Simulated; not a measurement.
# Ag: from a guess to a relaxed structure

Where does this trial cell of Ag go when cell and atoms are let free?

Program: an electronic-structure code. Level of theory: DFT PBE, scalar-relativistic, plane waves, PAW. These are calculated values, not measurements.

## 1. Starting point

It takes space group Fd-3m (No. 227, cubic). The conventional cell has a = 7.605 Å, b = 7.605 Å, c = 7.605 Å, α = 90.00°, β = 90.00°, γ = 90.00°. Ag (site symmetry -3m) is surrounded by 6 Ag at 2.69 Å. Ag (site symmetry -43m) has 16 Ag at 3.15 to 3.29 Å in its first shell of neighbours.

Coordinates:

```
Ag
1.0
     0.00000    3.80270    3.80270
     3.80270    0.00000    3.80270
     3.80270    3.80270    0.00000
Ag
6
Direct
  0.62500 0.62500 0.62500
  0.62500 0.62500 0.12500
  0.62500 0.12500 0.62500
  0.12500 0.62500 0.62500
  0.00000 0.00000 0.00000
  0.25000 0.25000 0.25000
```

A structure generator made this guess: random cell by space group and Wyckoff sites (Fd-3m, No. 227). Lengths come from tabulated atomic sizes and are only a guess.

## 2. The guess as it stands, on a coarse mesh

input.yaml

```yaml
crystal:
  lattice:
    - [0.0, 3.80270166, 3.80270166]
    - [3.80270166, 0.0, 3.80270166]
    - [3.80270166, 3.80270166, 0.0]
  atoms:
    - { symbol: Ag, position: [0.625, 0.625, 0.625] }
    - { symbol: Ag, position: [0.625, 0.625, 0.125] }
    - { symbol: Ag, position: [0.625, 0.125, 0.625] }
    - { symbol: Ag, position: [0.125, 0.625, 0.625] }
    - { symbol: Ag, position: [0.0, 0.0, 0.0] }
    - { symbol: Ag, position: [0.25, 0.25, 0.25] }
basis:
  ecutwfc: 420
kpoints:
  mp_grid: { grid: [4, 4, 4] }
hamiltonian:
  xc: pbe
scf:
  occupations: { method: gaussian, width: 0.1 }
  lower_state_search: "off"
output:
  forces: true
  stress: true
  eigenvalues: true
```

Command:

```console
dft run input.yaml --threads 1 --pin off --max-ram 2560MiB --backend cpu --events-out ev --progress --plain --runs-dir out
```

Log, shortened:

```text
Warning: RAYON_NUM_THREADS=1 ignored (pool sized by the plan → 1); use --threads N
[...]
Pseudopotentials: kind: paw
Pseudopotential: Ag, paw, valence charge 19, recommended cutoff 420 eV (normal), Ag.paw
Functional definition: PBE
[...]
Crystal: 6 atoms, lattice volume = 109.978 Å³
Basis set: ecut = 420 eV, 2109 PW (Γ), exchange–correlation on 72×72×72 points (8 copies of the dense FFT grid, shifted against one another)
Bands: 69, of which v1, the nominal top of the filled ones, is band 57 counted from 1 (56 counted from 0)
Symmetry: 48 space group operations
Space group: Fd-3m (ITA 227), of the structure as read, at distance tolerance 4.8e-5 Å
k-points: 8 of 64
[...]
SCF iter   1: F=—  HF=-45542.304242 eV  |F-HF|=—  |Δ(HF+E_count)|=         —  Δρ=1.24e-3  dr2=1.28e-3  ethr=1.77e-3  ⟨swp⟩=5.4  Hψ=1724  notcnv=0  defer=15
[...]
SCF iter   6: F=-45542.306761 eV  HF=-45542.306761 eV  |F-HF|=2.11e-8  |Δ(HF+E_count)|=   3.64e-8  Δρ=6.39e-6  dr2=4.20e-8  ethr=8.77e-11  ⟨swp⟩=7.4  Hψ=2068  notcnv=0
[...]
SCF converged after 6 iterations
Free energy (F): -45542.306761 eV
[...]
E sigma→0 (E₀):  -45542.294813 eV
Entropy (-TS):   -0.023896 eV (-3.983 meV/atom)
Fermi energy:    16.406333 eV
[...]
--- Forces (eV/Å), atoms counted from 1 ---
  atom   1  Ag     0.00000000    -0.00000000     0.00000000
  atom   2  Ag     0.00000000    -0.00000000     0.00000000
  atom   3  Ag     0.00000000    -0.00000000     0.00000000
  atom   4  Ag     0.00000000    -0.00000000    -0.00000000
  atom   5  Ag     0.00000000     0.00000000    -0.00000000
  atom   6  Ag    -0.00000000    -0.00000000    -0.00000000
[...]
--- Stress (GPa, compression-positive) ---
        4.036081      -0.000000      -0.000000
       -0.000000       4.036081       0.000000
        0.000000       0.000000       4.036081
  P = ⅓ Tr σ = 4.0361 GPa (40.361 kbar)
--- Band table (eV; the first three rows and the last of 8) ---
[...]
```

Wall time 6.4 s (1 thread of Intel Xeon at 2.50GHz (Skylake/Cascade Lake), shared host); peak memory 0.39 GiB.

From the probe: pressure 4.0 GPa, largest force 0.00 eV/Å, gap on this mesh none (metal). A cheap, loose relaxation comes first.

## 3. Rough relaxation on the coarse mesh

input.yaml, as its differences from that of step 2:

```diff
@@ -25 +25,6 @@
   eigenvalues: true
+relax:
+  adjacent_minimum: "off"
+  f_tol: 0.04
+  max_steps: 70
+  cell: { stress_tol: 0.4 }
```

Command:

```console
dft run input.yaml --threads 1 --pin off --max-ram 2560MiB --backend cpu --events-out ev --progress --plain --runs-dir out
```

Log:

```text
Warning: RAYON_NUM_THREADS=1 ignored (pool sized by the plan → 1); use --threads N
Engine: dft, x86_64-unknown-linux-gnu
[... 3 set-up lines as earlier in the session ...]
  parameter kappa = 0.804
  parameter beta = 0.06672455060314922
  exchange = pbe_x(kappa = kappa, mu = beta*pi^2/3)
  correlation = pbe_c(beta = beta)
Crystal: 6 atoms, lattice volume = 109.978 Å³
Basis set: ecut = 420 eV, 2109 PW (Γ), exchange–correlation on 72×72×72 points (8 copies of the dense FFT grid, shifted against one another)
Bands: 69, of which v1, the nominal top of the filled ones, is band 57 counted from 1 (56 counted from 0)
[... 2 set-up lines as earlier in the session ...]
k-points: 8 of 64
Non-local potential: Ag, projectors of the file, l = 0: 3, l = 1: 2, l = 2: 2, l = 3: 1
PAW form: soft (Blöchl's): semilocal exchange-correlation on the pseudo side does not see the compensation charge
PAW one-centre angular grid: Ag, 590 points (default); XC on 64 Gauss nodes
Initial density: superposition of atomic densities (neutral atoms: chi_scale 0, normalization atom), corrected by the library's trained network
Initial wavefunctions: pseudopotential atomic-orbital guess
Functional: x = pbe(κ = 0.804, μ = 0.2195149727645171), c = pbe(β = 0.06672455060314922)
SCF iter   1: F=—  HF=-45542.304242 eV  |F-HF|=—  |Δ(HF+E_count)|=         —  Δρ=1.24e-3  dr2=1.28e-3  ethr=1.77e-3  ⟨swp⟩=5.4  Hψ=1724  notcnv=0  defer=15
preconditioner: auto → Resta (q_TF=auto, 2.745 Å⁻¹)  ε∞=8.5  [insulator: Δε(μ)=0.102 eV  Ē_g=10.478 eV  σ=0.100 eV  W_gap=0.53  n_scr=50 (ndim 8)  ℏωp=28.8 eV  f_vac=0.000  D(μ)=4.76/eV (n_scr^D=50)  ε∞_Penn≈8.5]
SCF iter   2: F=—  HF=-45542.306771 eV  |F-HF|=—  |Δ(HF+E_count)|=   2.53e-3  Δρ=7.32e-4  dr2=5.57e-4  ethr=1.13e-6  ⟨swp⟩=3.4  Hψ=1342  notcnv=0  defer=18
SCF iter   3: F=—  HF=-45542.306757 eV  |F-HF|=—  |Δ(HF+E_count)|=   1.35e-5  Δρ=2.19e-4  dr2=5.46e-5  ethr=4.88e-7  ⟨swp⟩=2.0  Hψ=787  notcnv=0  defer=18
SCF iter   4: F=—  HF=-45542.306760 eV  |F-HF|=—  |Δ(HF+E_count)|=   2.96e-6  Δρ=6.35e-5  dr2=1.23e-6  ethr=4.79e-8  ⟨swp⟩=2.0  Hψ=844  notcnv=0  defer=18
SCF iter   5: F=—  HF=-45542.306761 eV  |F-HF|=—  |Δ(HF+E_count)|=   1.40e-6  Δρ=1.63e-5  dr2=2.48e-7  ethr=1.08e-9  ⟨swp⟩=2.9  Hψ=990  notcnv=0  defer=18
SCF iter   6: F=-45542.306761 eV  HF=-45542.306761 eV  |F-HF|=2.11e-8  |Δ(HF+E_count)|=   3.64e-8  Δρ=6.39e-6  dr2=4.20e-8  ethr=8.77e-11  ⟨swp⟩=9.1  Hψ=2359  notcnv=0
SCF 1 converged in 6 iterations: F = -45542.306761 eV  dr2 = 4.20e-8
relax step   1: F+E_penalty+E_count = -45542.30676140 eV  Δ(F+E_penalty+E_count) = +0.000e0 eV  max|allowed force component| = 1.465e-17 eV/Å  Δτ_max = 0.0000 Å  P = +4.036 GPa  Ω = 109.978 Å³  (6 SCF iters, dr2 threshold 1.00e-7 eV, accepted)
Crystal: 6 atoms, lattice volume = 116.877 Å³
Basis set: ecut = 420 eV, 2277 PW (Γ), exchange–correlation on 72×72×72 points (8 copies of the dense FFT grid, shifted against one another)
Initial density: handed on by an earlier stage of this run
Initial wavefunctions: those handed on with the density
iter 1 solved again at ethr=3.41e-5 eV; its pass at ethr=3.10e-3 eV (dr2=3.89e-2 eV) is discarded
SCF iter   1: F=—  HF=-45542.372247 eV  |F-HF|=—  |Δ(HF+E_count)|=         —  Δρ=5.41e-3  dr2=4.07e-2  ethr=3.41e-5  ⟨swp⟩=1.2  Hψ=2268  notcnv=0
preconditioner: auto → Kerker (q_TF=auto, 2.717 Å⁻¹)  [metal: Δε(μ)=0.117 eV  Ē_g=10.081 eV  σ=0.100 eV  W_gap=0.46  n_scr=50 (ndim 8)  ℏωp=27.9 eV  f_vac=0.000  D(μ)=4.18/eV (n_scr^D=26)]
SCF iter   2: F=—  HF=-45542.362144 eV  |F-HF|=—  |Δ(HF+E_count)|=   1.01e-2  Δρ=2.16e-3  dr2=5.88e-3  ethr=3.41e-5  ⟨swp⟩=2.4  Hψ=788  notcnv=0
SCF iter   3: F=—  HF=-45542.360969 eV  |F-HF|=—  |Δ(HF+E_count)|=   1.18e-3  Δρ=9.68e-4  dr2=8.33e-4  ethr=5.16e-6  ⟨swp⟩=2.1  Hψ=779  notcnv=0
SCF iter   4: F=—  HF=-45542.361026 eV  |F-HF|=—  |Δ(HF+E_count)|=   5.65e-5  Δρ=1.49e-4  dr2=2.03e-5  ethr=7.31e-7  ⟨swp⟩=2.4  Hψ=1012  notcnv=0
SCF iter   5: F=—  HF=-45542.361018 eV  |F-HF|=—  |Δ(HF+E_count)|=   7.86e-6  Δρ=4.55e-5  dr2=2.62e-6  ethr=1.78e-8  ⟨swp⟩=2.0  Hψ=792  notcnv=0
SCF iter   6: F=—  HF=-45542.361018 eV  |F-HF|=—  |Δ(HF+E_count)|=   9.31e-8  Δρ=2.03e-5  dr2=8.57e-7  ethr=5.26e-10  ⟨swp⟩=5.1  Hψ=2143  notcnv=0
SCF iter   7: F=-45542.361018 eV  HF=-45542.361018 eV  |F-HF|=2.49e-8  |Δ(HF+E_count)|=   1.67e-7  Δρ=5.80e-6  dr2=6.22e-8  ethr=5.26e-10  ⟨swp⟩=4.1  Hψ=1605  notcnv=0
SCF 2 converged in 7 iterations: F = -45542.361018 eV  dr2 = 6.22e-8
relax step   2: F+E_penalty+E_count = -45542.36101769 eV  Δ(F+E_penalty+E_count) = -5.426e-2 eV  max|allowed force component| = 2.024e-17 eV/Å  Δτ_max = 0.0000 Å  P = -1.050 GPa  Ω = 116.877 Å³  energy of the carried Pulay correction = -2.784e-3 eV  (7 SCF iters, dr2 threshold 6.00e-7 eV, accepted)
Crystal: 6 atoms, lattice volume = 115.383 Å³
Basis set: ecut = 420 eV, 2229 PW (Γ), exchange–correlation on 72×72×72 points (8 copies of the dense FFT grid, shifted against one another)
iter 1 solved again at ethr=1.63e-6 eV; its pass at ethr=3.10e-3 eV (dr2=1.85e-3 eV) is discarded
SCF iter   1: F=—  HF=-45542.367564 eV  |F-HF|=—  |Δ(HF+E_count)|=         —  Δρ=1.14e-3  dr2=1.75e-3  ethr=1.63e-6  ⟨swp⟩=1.9  Hψ=2267  notcnv=0
preconditioner: auto → Resta (q_TF=auto, 2.723 Å⁻¹)  ε∞=8.7  [insulator: Δε(μ)=0.103 eV  Ē_g=10.114 eV  σ=0.100 eV  W_gap=0.52  n_scr=50 (ndim 8)  ℏωp=28.1 eV  f_vac=0.000  D(μ)=4.32/eV (n_scr^D=26)  ε∞_Penn≈8.7]
SCF iter   2: F=—  HF=-45542.367132 eV  |F-HF|=—  |Δ(HF+E_count)|=   4.32e-4  Δρ=4.02e-4  dr2=1.66e-4  ethr=1.54e-6  ⟨swp⟩=2.0  Hψ=745  notcnv=0
SCF iter   3: F=—  HF=-45542.367088 eV  |F-HF|=—  |Δ(HF+E_count)|=   4.45e-5  Δρ=1.94e-4  dr2=3.11e-5  ethr=1.46e-7  ⟨swp⟩=1.0  Hψ=552  notcnv=0
SCF iter   4: F=—  HF=-45542.367088 eV  |F-HF|=—  |Δ(HF+E_count)|=   5.06e-7  Δρ=3.13e-5  dr2=6.12e-7  ethr=2.73e-8  ⟨swp⟩=2.8  Hψ=1016  notcnv=0
SCF iter   5: F=-45542.367089 eV  HF=-45542.367089 eV  |F-HF|=9.43e-8  |Δ(HF+E_count)|=   3.99e-7  Δρ=1.19e-5  dr2=1.41e-7  ethr=5.26e-10  ⟨swp⟩=4.8  Hψ=1725  notcnv=0
SCF 3 converged in 5 iterations: F = -45542.367089 eV  dr2 = 1.41e-7
relax step   3: F+E_penalty+E_count = -45542.36708878 eV  Δ(F+E_penalty+E_count) = -6.071e-3 eV  max|allowed force component| = 2.776e-17 eV/Å  Δτ_max = 0.0000 Å  P = -0.114 GPa  Ω = 115.383 Å³  energy of the carried Pulay correction = -2.200e-3 eV  (5 SCF iters, dr2 threshold 6.00e-7 eV, accepted)
Basis set: ecut = 420 eV, 2229 PW (Γ), exchange–correlation on 80×80×80 points (8 copies of the dense FFT grid, shifted against one another)
Initial wavefunctions: pseudopotential atomic-orbital guess (no wavefunctions were taken with the density)
iter 1 solved again at ethr=1.32e-8 eV; its pass at ethr=3.10e-3 eV (dr2=1.50e-5 eV) is discarded
SCF iter   1: F=—  HF=-45542.369034 eV  |F-HF|=—  |Δ(HF+E_count)|=         —  Δρ=1.56e-4  dr2=4.30e-6  ethr=1.32e-8  ⟨swp⟩=3.6  Hψ=3182  notcnv=0
preconditioner: auto → Kerker (q_TF=auto, 2.723 Å⁻¹)  [metal: Δε(μ)=0.099 eV  Ē_g=10.124 eV  σ=0.100 eV  W_gap=0.50  n_scr=50 (ndim 8)  ℏωp=28.1 eV  f_vac=0.000  D(μ)=4.31/eV (n_scr^D=26)]
SCF iter   2: F=—  HF=-45542.369060 eV  |F-HF|=—  |Δ(HF+E_count)|=   2.52e-5  Δρ=7.65e-5  dr2=9.44e-7  ethr=3.77e-9  ⟨swp⟩=2.4  Hψ=849  notcnv=0
SCF iter   3: F=—  HF=-45542.369069 eV  |F-HF|=—  |Δ(HF+E_count)|=   9.14e-6  Δρ=2.09e-5  dr2=8.20e-8  ethr=8.28e-10  ⟨swp⟩=2.2  Hψ=962  notcnv=0
SCF iter   4: F=-45542.369069 eV  HF=-45542.369069 eV  |F-HF|=2.18e-9  |Δ(HF+E_count)|=   5.46e-7  Δρ=1.25e-6  dr2=8.90e-10  ethr=3.37e-12  ⟨swp⟩=4.8  Hψ=2387  notcnv=0
SCF 4 converged in 4 iterations: F = -45542.369069 eV  dr2 = 8.90e-10
relax step   4: F+E_penalty+E_count = -45542.36906927 eV  Δ(F+E_penalty+E_count) = -1.980e-3 eV  max|allowed force component| = 2.178e-17 eV/Å  Δτ_max = 0.0000 Å  P = -0.134 GPa  Ω = 115.383 Å³  stress off target by 1.34e-1 GPa  SCF on the basis re-selected at this cell (its energy is not comparable with the rows above)  (4 SCF iters)
basis re-selected at this cell: Δ(F+E_penalty+E_count) = -1.980e-3 eV, ΔP = -0.020 GPa vs the last step (what re-selecting the basis moved, of the pressure what is left beyond the Pulay correction that the steps carried, after the strain that the cell walked since its last selection, with what the two solves' SCF thresholds leave and, on support functions, any second-order correction that the steps lacked; it is no measure of the basis error at this ecutwfc). The dense FFT grid was sized anew with the basis: this SCF ran on 40×40×40 points, the steps before it on 36×36×36, so part of this shift can come from that change (see relax.cell in the input reference). This SCF's stress stands 1.34e-1 GPa from its target on what of the cell is left free (relax.cell.stress_tol is 4.00e-1 GPa) and its largest allowed force component is 2.18e-17 eV/Å (relax.f_tol is 4.00e-2 eV/Å): within both
SCF converged after 4 iterations
Free energy (F): -45542.369069 eV
Harris-Foulkes:  -45542.369069 eV  (|F-HF|=2.18e-9)
Internal energy: -45542.347530 eV  (E = F + TS)
E sigma→0 (E₀):  -45542.358300 eV
Entropy (-TS):   -0.021539 eV (-3.590 meV/atom)
Fermi energy:    15.397613 eV
--- Per-component energies (eV) ---
  E_band       = -1662.911674
  E_kinetic    = 3162.015088
  E_local      = -14643.040079  (includes V_loc(G=0)·N_el)
  E_nonlocal   = 481.923015
  E_hartree    = 6607.131087
  E_xc         = -1106.636709
  E_vxc        = -1405.750060  (∫ρ·V_xc dr)
  E_paw        = -23413.983609  (= ΣΔE_a)
  E_vpaw       = -2472.328410  (= ΣTr[D̂ρ^β])
  E_aug_tail   = 0.001883  (compensation charges beyond the density's cutoff)
  E_ewald      = -16629.758207
  E_smearing   = -0.021539  (= −TS)
  E_closure    = 0.000000  (closes the sum)
  Σ components = -45542.369069   (vs F -45542.369069, Δ=0.00e0)
--- Forces (eV/Å), atoms counted from 1 ---
  atom   1  Ag     0.00000000    -0.00000000     0.00000000
  atom   2  Ag     0.00000000    -0.00000000     0.00000000
  atom   3  Ag     0.00000000    -0.00000000     0.00000000
  atom   4  Ag     0.00000000    -0.00000000    -0.00000000
  atom   5  Ag     0.00000000    -0.00000000     0.00000000
  atom   6  Ag    -0.00000000     0.00000000    -0.00000000
  max |Σ_I F_I| component: 4.63e-18 eV/Å
--- Stress (GPa, compression-positive) ---
       -0.134228       0.000000       0.000000
        0.000000      -0.134228       0.000000
       -0.000000       0.000000      -0.134228
  P = ⅓ Tr σ = -0.1342 GPa (-1.342 kbar)
--- Band table (eV; the first three rows and the last of 8) ---
  k-point 0: bands = ["-77.0077", "-76.9819", "-76.9819", "-76.9819", "-76.6406", "-76.6395", "-40.6911", "-40.5365", "-40.5365", "-40.5365", "-40.4793", "-40.4793", "-40.3979", "-40.3979", "-40.3979", "-40.3918", "-40.3918", "-40.3918", "-40.1309", "-40.1309", "-40.1309", "-40.1224", "-40.1224", "-40.1224", "7.4270", "8.4595", "8.8976", "8.8976", "8.8976", "9.4519", "9.4519", "9.7192", "9.7192", "9.7192", "10.5709", "10.5709", "10.7494", "10.7494", "10.7494", "10.9335", "10.9335", "11.0063", "11.0063", "11.0063", "11.3063", "11.3063", "11.3063", "11.7255", "11.7255", "11.7255", "11.8667", "11.8667", "12.5095", "12.5095", "12.5095", "15.3695", "16.7572", "16.7572", "16.7572", "18.4946", "19.2316", "19.3414", "19.3414", "19.3414", "20.2916", "20.2916", "21.5247", "21.5247", "21.5247"]
  k-point 1: bands = ["-77.0049", "-76.9846", "-76.9819", "-76.9819", "-76.6405", "-76.6396", "-40.6685", "-40.5325", "-40.5274", "-40.5274", "-40.4729", "-40.4729", "-40.4249", "-40.4102", "-40.4102", "-40.3954", "-40.3954", "-40.3918", "-40.1308", "-40.1308", "-40.1301", "-40.1237", "-40.1225", "-40.1225", "7.8198", "8.8290", "9.0034", "9.0859", "9.0859", "9.5869", "9.5903", "9.5903", "9.8079", "9.8079", "10.5510", "10.5510", "10.6699", "10.7410", "10.7410", "10.8045", "10.8045", "10.9356", "10.9716", "10.9716", "11.2942", "11.3526", "11.4366", "11.4366", "11.6702", "11.6702", "11.7527", "11.7527", "12.0734", "12.0734", "12.5094", "13.7410", "15.6626", "16.7001", "16.7001", "18.3572", "18.6996", "18.6996", "19.6551", "20.4806", "20.4806", "22.6010", "23.6496", "23.8963", "23.8963"]
  k-point 2: bands = ["-77.0012", "-76.9883", "-76.9819", "-76.9819", "-76.6403", "-76.6398", "-40.6417", "-40.5215", "-40.5186", "-40.5186", "-40.4631", "-40.4485", "-40.4485", "-40.4434", "-40.4434", "-40.3956", "-40.3956", "-40.3918", "-40.1306", "-40.1306", "-40.1301", "-40.1242", "-40.1225", "-40.1225", "8.2426", "9.1754", "9.2641", "9.2641", "9.4807", "9.8078", "9.8585", "9.8585", "10.1764", "10.1764", "10.1764", "10.1764", "10.3445", "10.3725", "10.4981", "10.4981", "10.9645", "10.9645", "11.1033", "11.1033", "11.1536", "11.1536", "11.2822", "11.4346", "11.4346", "11.5924", "11.6256", "11.7416", "11.7416", "11.9296", "11.9296", "12.5093", "15.5430", "16.4659", "16.4659", "18.0241", "18.1868", "18.1868", "21.6573", "22.8378", "22.8378", "22.9422", "23.0436", "23.0436", "25.6400"]
  k-point 7: bands = ["-76.9948", "-76.9948", "-76.9819", "-76.9819", "-76.6401", "-76.6401", "-40.5866", "-40.5866", "-40.4945", "-40.4945", "-40.4625", "-40.4625", "-40.4486", "-40.4486", "-40.4132", "-40.4132", "-40.4102", "-40.4102", "-40.1313", "-40.1313", "-40.1267", "-40.1267", "-40.1223", "-40.1223", "9.1102", "9.1102", "9.4222", "9.4222", "9.6232", "9.6232", "9.7055", "9.7055", "10.0738", "10.0738", "10.2758", "10.2758", "10.4249", "10.4249", "10.5756", "10.5756", "10.8247", "10.8247", "11.0938", "11.0938", "11.2609", "11.2609", "11.2715", "11.2715", "11.5238", "11.5238", "11.6837", "11.6837", "11.7075", "11.7075", "12.7204", "12.7204", "13.1136", "13.1136", "18.1573", "18.1573", "19.1556", "19.1556", "23.3897", "23.3897", "24.1050", "24.1050", "24.1212", "24.1212", "24.3158"]
--- Relaxed structure (3 steps of the walk, 3 accepted, 1 SCFs on fresh bases) ---
  F+E_penalty+E_count = -45542.36906927 eV   max|allowed force component| = 2.178e-17 eV/Å   (the final SCF, on the basis selected at the relaxed cell)
  cell:  # Å, volume = 115.3835 Å³
    - [-6.687675793175463e-35, 3.8640068124339892, 3.8640068124339892]
    - [3.8640068124339892, -7.643058049343389e-35, 3.8640068124339892]
    - [3.8640068124339892, 3.8640068124339892, 7.229059071670619e-34]
  atoms:
    - { symbol: Ag, position: [0.625, 0.625, 0.625] }
    - { symbol: Ag, position: [0.625, 0.625, 0.125] }
    - { symbol: Ag, position: [0.625, 0.125, 0.625] }
    - { symbol: Ag, position: [0.125, 0.625, 0.625] }
    - { symbol: Ag, position: [-5.577419322768997e-34, 2.168572029990712e-34, 4.66231171162368e-34] }
    - { symbol: Ag, position: [0.25, 0.25, 0.25] }
```

Run time: 26 s. Hardware: 1 thread of Intel Xeon at 2.50GHz (Skylake/Cascade Lake), shared host; peak memory 0.41 GiB.

The steps of the relaxation:

| step | energy from step 1 (eV/cell) | largest force component (eV/Å) | pressure (GPa) | volume (Å³) |
| --- | --- | --- | --- | --- |
| 1 | 0.0000 | 0.0000 | 4.04 | 109.98 |
| 2 | -0.0543 | 0.0000 | -1.05 | 116.88 |
| 3 | -0.0603 | 0.0000 | -0.11 | 115.38 |
| 4 | -0.0623 | 0.0000 | -0.13 | 115.38 |

Step 1 is the start. Step 4 repeats the geometry before it on a plane-wave basis chosen anew for that cell, so its energy need not be comparable with the rows above.

Lengths and angles in the start's conventional setting:

|  | before | after | change |
| --- | --- | --- | --- |
| a (Å) | 7.605 | 7.728 | +1.6 % |
| b (Å) | 7.605 | 7.728 | +1.6 % |
| c (Å) | 7.605 | 7.728 | +1.6 % |
| volume (Å³/atom) | 18.33 | 19.23 | +4.9 % |
| shortest distance (Å) | 2.689 | 2.732 | +1.6 % |
| space group (0.01 Å) | Fd-3m | Fd-3m | same |

Forces and stress were held to the start's 48 operations: a distortion of lower symmetry was not tested.

(Part 1 of 2 ends here.)
